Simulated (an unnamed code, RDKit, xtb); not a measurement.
# C4H11AlO: which of the isomers drawn lies lowest?, part 2 of 2

Which of a sample of isomers of C4H11AlO is the most stable in the gas at 298.15 K, and what are its properties? The sample is small against all isomers, and the most stable one of this formula need not be in it.

xtb, the unnamed code and PySCF; isolated molecules. Earlier steps stand in the parts before.

## Step 9: Energies at the top level

Each finalist gets a single point at CCSD(T)/def2-SVP + MP2/def2-TZVPP - MP2/def2-SVP.

c918a, CCSD(T)/def2-SVP:

Contents of input.yaml:

```yaml
crystal:
  periodic: [false, false, false]
  atoms:
    - {symbol: C, position_ang: [-1.619564, 0.234386, 0.073740]}
    - {symbol: C, position_ang: [-0.602739, 0.240896, -1.079242]}
    - {symbol: C, position_ang: [2.487781, -0.717882, -2.247663]}
    - {symbol: C, position_ang: [1.236481, -1.582605, 1.982878]}
    - {symbol: Al, position_ang: [1.160471, -0.603661, -0.813211]}
    - {symbol: O, position_ang: [1.621019, -1.295000, 0.676536]}
    - {symbol: H, position_ang: [-1.229326, 0.749337, 0.967675]}
    - {symbol: H, position_ang: [-1.879692, -0.790987, 0.386227]}
    - {symbol: H, position_ang: [-2.565237, 0.735905, -0.197066]}
    - {symbol: H, position_ang: [-1.045016, -0.232202, -1.978774]}
    - {symbol: H, position_ang: [-0.404114, 1.282434, -1.402829]}
    - {symbol: H, position_ang: [3.507325, -0.857817, -1.853047]}
    - {symbol: H, position_ang: [2.487397, 0.176071, -2.894552]}
    - {symbol: H, position_ang: [2.273591, -1.580895, -2.904435]}
    - {symbol: H, position_ang: [0.211356, -1.237163, 2.219897]}
    - {symbol: H, position_ang: [1.270934, -2.672268, 2.172121]}
    - {symbol: H, position_ang: [1.922730, -1.106410, 2.708562]}
basis:
  gaussian:
    orbitals: def2-SVP
correlation:
  method: ccsd_t
  frozen_orbitals: {H: 0, O: 1, C: 1, Al: 5}
```

Command:

```bash
$ dft run input.yaml --threads 2 --pin off --max-ram 5220MiB --events-out events.jsonl --progress --plain --runs-dir runs
```

The log of the run, cut to the lines that bear on the results:

```text
Warning: RAYON_NUM_THREADS=2 ignored (pool sized by the plan → 2); use --threads N
Functional definition: HF
  name "HF"
[...]
1450 factors; integrals over basis functions are off by at most 1.2e-3 eV
[...]
mean field -12910.71525064 eV, -474.4600342638 hartree, gradient 8.3e-7 eV, S^2 0.000000; 0 other end points of the search recorded, 0 dependent functions left out
10 core orbitals not correlated: weight in the atoms' cores, before any rotation towards them, 1.000 or more for the frozen orbitals, at most 0.000 for the correlated occupied ones
reference -12910.71525064 eV, -474.4600342638 hartree; 18, 18 occupied and 115, 115 virtual orbitals, 1450 factors
second order -22.47534025 eV of doubles, -0.00000000 eV of singles
cycle   1  -23.71279487 eV  change    -1.2e0 eV  update   1.0e-1
[...]
cycle   9  -24.44798895 eV  change   -3.0e-6 eV  update   2.2e-5
perturbative correction -0.65816821 eV, -0.0241872356 hartree
Total energy: -12935.82140780 eV, -475.3826685219 hartree
```

It took 75 s on 2 threads of Intel Xeon at 2.50GHz (Skylake/Cascade Lake), shared host; peak memory 1.2 GiB.

## Step 10: c918a at MP2/def2-TZVPP

Edit input.yaml of step 9 so:

```diff
@@ -22,5 +22,5 @@
   gaussian:
-    orbitals: def2-SVP
+    orbitals: def2-TZVPP
 correlation:
-  method: ccsd_t
+  method: mp2
   frozen_orbitals: {H: 0, O: 1, C: 1, Al: 5}
```

Command:

```bash
$ dft run input.yaml --threads 2 --pin off --max-ram 5220MiB --events-out events.jsonl --progress --plain --runs-dir runs
```

The log of the run:

```text
Warning: RAYON_NUM_THREADS=2 ignored (pool sized by the plan → 2); use --threads N
Functional definition: HF
  name "HF"
  exchange = exact_x
  correlation = 0
2039 factors; integrals over basis functions are off by at most 1.2e-3 eV
mean field evaluation 1: about -12914.3201 eV, gradient 5.0e1 eV
mean field evaluation 2: about -12914.5320 eV, gradient 5.0e1 eV
mean field evaluation 4: about -12920.1289 eV, gradient 5.5e0 eV
mean field evaluation 8: about -12920.2250 eV, gradient 4.2e-1 eV
mean field -12920.22560499 eV, -474.8095333400 hartree, gradient 2.2e-6 eV, S^2 0.000000; 0 other end points of the search recorded, 0 dependent functions left out
10 core orbitals not correlated: weight in the atoms' cores, before any rotation towards them, 1.000 or more for the frozen orbitals, at most 0.000 for the correlated occupied ones
reference -12920.22560499 eV, -474.8095333400 hartree; 18, 18 occupied and 323, 323 virtual orbitals, 2039 factors
second order -27.90194372 eV of doubles, -0.00000000 eV of singles
Total energy: -12948.12754872 eV, -475.8349108593 hartree
```

Run time: 39 s. Hardware: 2 threads of Intel Xeon at 2.50GHz (Skylake/Cascade Lake), shared host; peak memory 1.1 GiB.

## Step 11: c916c at CCSD(T)/def2-SVP

Contents of input.yaml:

```yaml
crystal:
  periodic: [false, false, false]
  atoms:
    - {symbol: C, position_ang: [1.346552, 1.341410, 0.019986]}
    - {symbol: C, position_ang: [0.396048, -0.710051, -1.120626]}
    - {symbol: C, position_ang: [1.385154, -1.850728, -1.165201]}
    - {symbol: C, position_ang: [-1.810489, -1.746060, 1.339715]}
    - {symbol: Al, position_ang: [-1.259280, -0.483823, -0.061582]}
    - {symbol: O, position_ang: [0.602049, 0.137584, 0.121200]}
    - {symbol: H, position_ang: [2.381352, 1.119870, -0.288309]}
    - {symbol: H, position_ang: [1.359434, 1.815510, 1.012570]}
    - {symbol: H, position_ang: [0.889087, 2.034999, -0.707295]}
    - {symbol: H, position_ang: [0.501231, -0.037178, -1.988288]}
    - {symbol: H, position_ang: [2.437767, -1.514718, -1.219249]}
    - {symbol: H, position_ang: [1.286512, -2.519397, -0.295616]}
    - {symbol: H, position_ang: [1.189040, -2.453749, -2.067800]}
    - {symbol: H, position_ang: [-2.178281, 0.744185, -0.491062]}
    - {symbol: H, position_ang: [-2.126858, -1.221136, 2.258272]}
    - {symbol: H, position_ang: [-2.677422, -2.345876, 1.008271]}
    - {symbol: H, position_ang: [-1.011551, -2.453616, 1.618138]}
basis:
  gaussian:
    orbitals: def2-SVP
magnetization:
  spin_polarized: false
  initial_magnetization: 0
correlation:
  method: ccsd_t
  frozen_orbitals: {H: 0, O: 1, C: 1, Al: 5}
```

Command:

```bash
$ dft run input.yaml --threads 2 --pin off --max-ram 5220MiB --events-out events.jsonl --progress --plain --runs-dir runs
```

The log of the run, cut to the lines that bear on the results:

```text
Warning: RAYON_NUM_THREADS=2 ignored (pool sized by the plan → 2); use --threads N
Functional definition: HF
  name "HF"
[...]
1446 factors; integrals over basis functions are off by at most 1.5e-3 eV
[...]
mean field -12908.77676039 eV, -474.3887960613 hartree, gradient 1.1e-6 eV, S^2 0.000000; 0 other end points of the search recorded, 0 dependent functions left out
10 core orbitals not correlated: weight in the atoms' cores, before any rotation towards them, 1.000 or more for the frozen orbitals, at most 0.000 for the correlated occupied ones
reference -12908.77676039 eV, -474.3887960613 hartree; 18, 18 occupied and 115, 115 virtual orbitals, 1446 factors
second order -22.53291503 eV of doubles, -0.00000000 eV of singles
cycle   1  -23.76895402 eV  change    -1.2e0 eV  update   1.1e-1
[...]
cycle   9  -24.55482632 eV  change   -2.4e-6 eV  update   2.2e-5
perturbative correction -0.69861358 eV, -0.0256735754 hartree
Total energy: -12934.03020029 eV, -475.3168428601 hartree
```

It took 77 s on 2 threads of Intel Xeon at 2.50GHz (Skylake/Cascade Lake), shared host; peak memory 1.2 GiB.

## Step 12: Putting it together

Energies in kcal/mol from c918a; G adds the thermal terms to the CCSD(T)/def2-SVP + MP2/def2-TZVPP - MP2/def2-SVP energy. The columns left of the relaxed level are at the tight-binding geometries.

```
label                             SMILES     spin  GFN2-xTB  HF/STO-3G  r2SCAN-D4/def2-SVP  B3LYP/def2-SVP  HF/def2-SVP  MP2/def2-SVP  CCSD(T)/def2-SVP + MP2/def2-TZVPP - MP2/def2-SVP     G  share at equilibrium     T1
c918a              C[CH2][Al]([CH3])[O]C  singlet       0.0        0.0                 0.0             0.0          0.0           0.0                                               0.0   0.0               100.0 %  0.011
c916c  [CH3][CH]1[O]([CH3])[AlH]1[CH3] ‡  singlet      27.8       21.6                43.6            42.8         44.7          43.4                                              44.1  44.1               < 0.1 %  0.010
c103a   [CH3][CH2][AlH]1[CH2][O]1[CH3] ‡  singlet      34.4       26.0                50.7            49.2         50.4          49.9                                              50.6  51.0               < 0.1 %  0.010
```

‡ marks the bonded skeleton alone, with all bonds drawn single: no Lewis structure was assigned that passes a check against the bond lengths.

Lowest found: c918a, `C[CH2][Al]([CH3])[O]C`, a singlet. Bond lengths: C1–C2 1.537 Å, C2–Al5 1.973 Å, C3–Al5 1.958 Å, C4–O6 1.392 Å, Al5–O6 1.706 Å, C1–H7 1.103 Å, C1–H8 1.103 Å, C1–H9 1.104 Å, C2–H10 1.108 Å, C2–H11 1.109 Å, C3–H12 1.102 Å, C3–H13 1.103 Å, C3–H14 1.105 Å, C4–H15 1.107 Å, C4–H16 1.107 Å, C4–H17 1.106 Å. Some angles: C1–C2–Al5 119.2°, C2–Al5–C3 122.1°, C2–Al5–O6 122.2°, C3–Al5–O6 115.7°, C4–O6–Al5 146.0°, C1–C2–H10 110.1°, C1–C2–H11 110.0°, Al5–C2–H10 106.5°, Al5–C2–H11 106.3°, C2–C1–H7 111.8°.

```xyz
17

C    -1.6196    0.2344    0.0737
C    -0.6027    0.2409   -1.0792
C     2.4878   -0.7179   -2.2477
C     1.2365   -1.5826    1.9829
Al    1.1605   -0.6037   -0.8132
O     1.6210   -1.2950    0.6765
H    -1.2293    0.7493    0.9677
H    -1.8797   -0.7910    0.3862
H    -2.5652    0.7359   -0.1971
H    -1.0450   -0.2322   -1.9788
H    -0.4041    1.2824   -1.4028
H     3.5073   -0.8578   -1.8530
H     2.4874    0.1761   -2.8946
H     2.2736   -1.5809   -2.9044
H     0.2114   -1.2372    2.2199
H     1.2709   -2.6723    2.1721
H     1.9227   -1.1064    2.7086
```

## Step 13: Results

This closing draws on all 2 parts.

| quantity | value |
| --- | --- |
| lowest structure found | C[CH2][Al]([CH3])[O]C, singlet |
| next finalist | [CH3][CH]1[O]([CH3])[AlH]1[CH3] ‡, singlet, 44.1 kcal/mol higher in G |
| share at equilibrium, among the finalists | 100.0 % |
| funnel | 15 starts, 10 minima at GFN2-xTB, 8 screening runs, 3 relaxed, 3 ranked |

What this shows: `C[CH2][Al]([CH3])[O]C` comes out lowest. Among the finalists first place is clear (44.1 kcal/mol); structures outside the list aren't covered. GFN2-xTB, HF/STO-3G, r2SCAN-D4/def2-SVP, B3LYP/def2-SVP, HF/def2-SVP and MP2/def2-SVP already put its bonding pattern lowest among the structures in one piece. One minimum inside the window was never screened. Lowest found is not proven lowest: the search is finite, and each finalist counts with one conformer. Only 4 drawn patterns were tried, so whole families of isomers are missing, and the result ranks this sample alone.

‡ marks the bonded skeleton alone, with all bonds drawn single: no Lewis structure was assigned that passes a check against the bond lengths.
